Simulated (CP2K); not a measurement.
# SiH2ClO2 (SMILES [O][SiH](O)Cl): MNDOD

What is the energy change on altering one bond length of SiH2ClO2 at MNDOD? 

The calculation is run with CP2K 2026.2.

2 further runs of the same task are left out: 1 that didn't finish, 1 set aside as unsound or not needed.

## (1) The molecule

The species is SiH2ClO2 (6 atoms), meant as a doublet with charge 0. As SMILES, `[O][SiH](O)Cl`. The coordinates come from a GFN2-xTB relaxation. This is one conformer, not always the lowest.

Bond lengths: O1–Si2 1.522 Å, Si2–O3 1.622 Å, Si2–Cl4 2.090 Å, Si2–H5 1.497 Å, O3–H6 0.954 Å. Angles: O1–Si2–O3 124.7°, O1–Si2–Cl4 120.5°, O3–Si2–Cl4 101.6°, O1–Si2–H5 112.9°, O3–Si2–H5 102.6°, Cl4–Si2–H5 87.3°, Si2–O3–H6 121.4°.

## (2) Energy and gradient at MNDOD

mol.inp

```
&global
 project_name mol
 run_type ENERGY_FORCE
 print_level MEDIUM
&end global

&force_eval
 method QS
 &dft
  multiplicity 2
  spin_polarized T
  # Quickstep
  &qs
   method MNDOD
   eps_default 1.0E-10
   &se
    &coulomb
     cutoff [angstrom] 50
     rc_range [angstrom] 0
    &end coulomb
    &exchange
     cutoff [angstrom] 50
     rc_range [angstrom] 0
    &end exchange
   &end se
  &end qs
  &poisson
   periodic NONE
   poisson_solver ANALYTIC
  &end poisson
  &scf
   scf_guess ATOMIC
   eps_scf 1.0E-07
   max_scf 40
   &ot
    minimizer DIIS
    preconditioner FULL_ALL
   &end ot
   &outer_scf
    eps_scf 1.0E-07
    max_scf 8
   &end outer_scf
  &end scf
  &print
   &moments
    periodic F
    reference COM
    max_moment 1
   &end moments
   &mo_cubes
    nlumo 1
    nhomo -1
    write_cube F
   &end mo_cubes
   &hirshfeld OFF
   &end hirshfeld
  &end print
 &end dft
 # structure
 &subsys
  # box in angstrom
  &cell
   abc 10.7 10.5 10.8
   periodic NONE
  &end cell
  &coord
   SCALED T
   O    0.62669673   0.38150238   0.36923750
   Si   0.56022944   0.49374810   0.42945602
   O    0.56565374   0.52759286   0.57593380
   Cl   0.37330327   0.53263952   0.38798750
   H    0.59170981   0.61849762   0.36995417
   H    0.62041168   0.48339381   0.63076250
  &end coord
 &end subsys
 &print
  &forces ON
  &end forces
 &end print
&end force_eval
```

The run is started by

```sh
$ OMP_NUM_THREADS=1 cp2k.psmp -i mol.inp -o mol.out
```

The program printed:

```text
CP2K| version string:                                       CP2K version 2026.2
[...]
 GLOBAL| Method name                                                        CP2K
[...]
 GLOBAL| Run type                                                   ENERGY_FORCE
[...]
                             - Atoms:                                          6
[...]
                             - Spherical basis functions:                     28
[...]
 Number of electrons:                                                         13
[...]
     1 OT DIIS     0.15E+00    0.0     0.14365616       -33.6896666422 -3.37E+01
[...]
    32 OT DIIS     0.15E+00    0.0     0.00000010       -37.6109336930 -1.73E-11
  *** SCF run converged in    32 steps ***
  Core-core repulsion energy [eV]:                           1400.63873535985795
  Core Hamiltonian energy [eV]:                             -1709.80451146883979
  Two-electron integral energy [eV]:                        -1428.55955562821373
  Electronic energy [eV]:                                   -2424.08428928294643
  Total energy [eV]:                                        -1023.44555392308860
  Atomic reference energy [eV]:                              1020.30141929808349
  Heat of formation [kcal/mol]:                               -72.50547265445618
[...]
 SE_DIPOLE| Moment [Debye]         -1.60159147       0.30729938      -1.72301373
 SE_DIPOLE| Derivative [a.u.]       0.00000000       0.00000000       0.00000000
 *** WARNING in qs_scf_post_se.F:140 :: Printing of MO cube files not ***
 *** implemented for Semi-Empirical method.                           ***
 ENERGY| Total FORCE_EVAL ( QS ) energy [hartree]            -37.610933692981675
 FORCES| Atomic forces [hartree/bohr]
 FORCES|   Atom     x               y               z               |f|
 FORCES|      1  6.65827449E-02 -8.86876870E-02 -5.95770384E-02   1.25889599E-01
 FORCES|      2 -8.77823890E-02  8.90770250E-02 -5.09853593E-03   1.25165727E-01
 FORCES|      3  1.42122195E-02  3.14940615E-04  7.33553577E-02   7.47201103E-02
 FORCES|      4 -7.13730531E-03 -3.22598526E-03 -1.72945962E-03   8.02116815E-03
 FORCES|      5  1.69647046E-02 -3.82058261E-03 -1.44281043E-02   2.25957573E-02
 FORCES|      6 -2.83997476E-03  6.34228924E-03  7.47778056E-03   1.02081973E-02
 FORCES| Sum     4.99600361E-16  1.66533454E-16  6.66133815E-16
 FORCES| Total atomic force                                       8.49157330E-16
[...]
```

Wall time 0.98 s (1 thread of Arm Neoverse V2, shared host).

## (3) The distorted shape

qs.inp

```
&GLOBAL
    PROJECT_NAME qs
    RUN_TYPE ENERGY_FORCE
    PRINT_LEVEL MEDIUM
&END GLOBAL

&FORCE_EVAL
    METHOD Quickstep
    &DFT
        MULTIPLICITY 2
        UKS T
        &QS
            METHOD MNDOD
            EPS_DEFAULT 1.0E-10
            &SE
                &COULOMB
                    CUTOFF [angstrom] 50
                    RC_RANGE [angstrom] 0
                &END COULOMB
                &EXCHANGE
                    CUTOFF [angstrom] 50
                    RC_RANGE [angstrom] 0
                &END EXCHANGE
            &END SE
        &END QS
        &POISSON
            PERIODIC NONE
            POISSON_SOLVER ANALYTIC
        &END POISSON
        ! SCF settings
        &SCF
            SCF_GUESS ATOMIC
            EPS_SCF 1.0E-07
            MAX_SCF 40
            &OT
                MINIMIZER DIIS
                PRECONDITIONER FULL_ALL
            &END OT
            &OUTER_SCF
                EPS_SCF 1.0E-07
                MAX_SCF 8
            &END OUTER_SCF
        &END SCF
        ! extra output
        &PRINT
            &MOMENTS
                PERIODIC F
                REFERENCE COM
                MAX_MOMENT 1
            &END MOMENTS
            &MO_CUBES
                NLUMO 1
                NHOMO -1
                WRITE_CUBE F
            &END MO_CUBES
            &HIRSHFELD OFF
            &END HIRSHFELD
        &END PRINT
    &END DFT
    ! atoms, cell and kinds
    &SUBSYS
        ! vacuum box
        &CELL
            ABC 12.7 10.5 11.1
            PERIODIC NONE
        &END CELL
        &COORD
            SCALED T
            O    0.68548728   0.38150238   0.38382342
            Si   0.62948728   0.49374810   0.44241441
            O    0.63405736   0.52759286   0.58493333
            Cl   0.31451272   0.57153010   0.36171982
            H    0.65601012   0.61849762   0.38452072
            H    0.68019201   0.48339381   0.63828018
        &END COORD
    &END SUBSYS
    &PRINT
        &FORCES ON
        &END FORCES
    &END PRINT
&END FORCE_EVAL
```

The run is started by

```sh
$ OMP_NUM_THREADS=1 cp2k.psmp -i qs.inp > qs.out 2>&1
```

The program printed:

```text
CP2K| version string:                                       CP2K version 2026.2
[...]
 GLOBAL| Method name                                                        CP2K
[...]
 GLOBAL| Run type                                                   ENERGY_FORCE
[...]
                             - Atoms:                                          6
[...]
                             - Spherical basis functions:                     28
[...]
 Number of electrons:                                                         13
[...]
     1 OT DIIS     0.15E+00    0.0     0.14297333       -33.8747833957 -3.39E+01
[...]
    30 OT DIIS     0.15E+00    0.0     0.00000007       -37.5861165639 -1.84E-08
  *** SCF run converged in    30 steps ***
  Core-core repulsion energy [eV]:                           1155.62774868662746
  Core Hamiltonian energy [eV]:                             -1708.60808328438702
  Two-electron integral energy [eV]:                         -939.57982179715407
  Electronic energy [eV]:                                   -2178.39799418296388
  Total energy [eV]:                                        -1022.77024549633666
  Atomic reference energy [eV]:                              1020.30141929808349
  Heat of formation [kcal/mol]:                               -56.93248914421291
[...]
 SE_DIPOLE| Moment [Debye]          2.29086398      -0.95984361      -2.25575380
 SE_DIPOLE| Derivative [a.u.]       0.00000000       0.00000000       0.00000000
 *** WARNING in qs_scf_post_se.F:140 :: Printing of MO cube files not ***
 *** implemented for Semi-Empirical method.                           ***
 ENERGY| Total FORCE_EVAL ( QS ) energy [hartree]            -37.586116563768854
 FORCES| Atomic forces [hartree/bohr]
 FORCES|   Atom     x               y               z               |f|
 FORCES|      1 -1.03835055E-02 -3.89955760E-02 -1.57011530E-02   4.33012510E-02
 FORCES|      2  5.84368727E-02  4.55543722E-02 -5.88881016E-02   9.46460640E-02
 FORCES|      3 -6.88477441E-03  8.68331834E-03  5.93065254E-02   6.03329437E-02
 FORCES|      4 -6.87620529E-04  8.77731888E-05 -1.77138151E-04   7.15474702E-04
 FORCES|      5 -3.27179053E-02 -1.51715825E-02  7.52222096E-03   3.68404947E-02
 FORCES|      6 -7.76306697E-03 -1.58305255E-04  7.93764633E-03   1.11038957E-02
 FORCES| Sum     1.38777878E-16 -3.33066907E-16  3.88578059E-16
 FORCES| Total atomic force                                       5.30269528E-16
[...]
```

Wall time 1.4 s (1 thread of Arm Neoverse V2, shared host).

## (4) What came out

Level: MNDOD.

| quantity | value |
| --- | --- |
| first shape: total energy | -37.61093 Eh |
| first shape: dipole moment | 2.37 D |
| first shape: heat of formation at this unrelaxed shape | -72.5 kcal/mol |
| first shape: largest force on an atom | 6.474 eV/Å |
| distorted shape: total energy | -37.58612 Eh |
| distorted shape: dipole moment | 3.36 D |
| distorted shape: heat of formation at this unrelaxed shape | -56.9 kcal/mol |
| distorted shape: largest force on an atom | 4.867 eV/Å |
| energy change with the Si2–Cl4 bond stretched from 2.090 to 4.180 Å | 0.675 eV |

In words: With the Si2–Cl4 bond stretched from 2.090 to 4.180 Å the energy rises by 0.68 eV (65.2 kJ/mol). The first shape isn't relaxed at this level, so the change isn't measured from a minimum. The largest force (first shape) is 6.47 eV/Å: too large for a shape near rest, so the state or the gradient is in doubt.
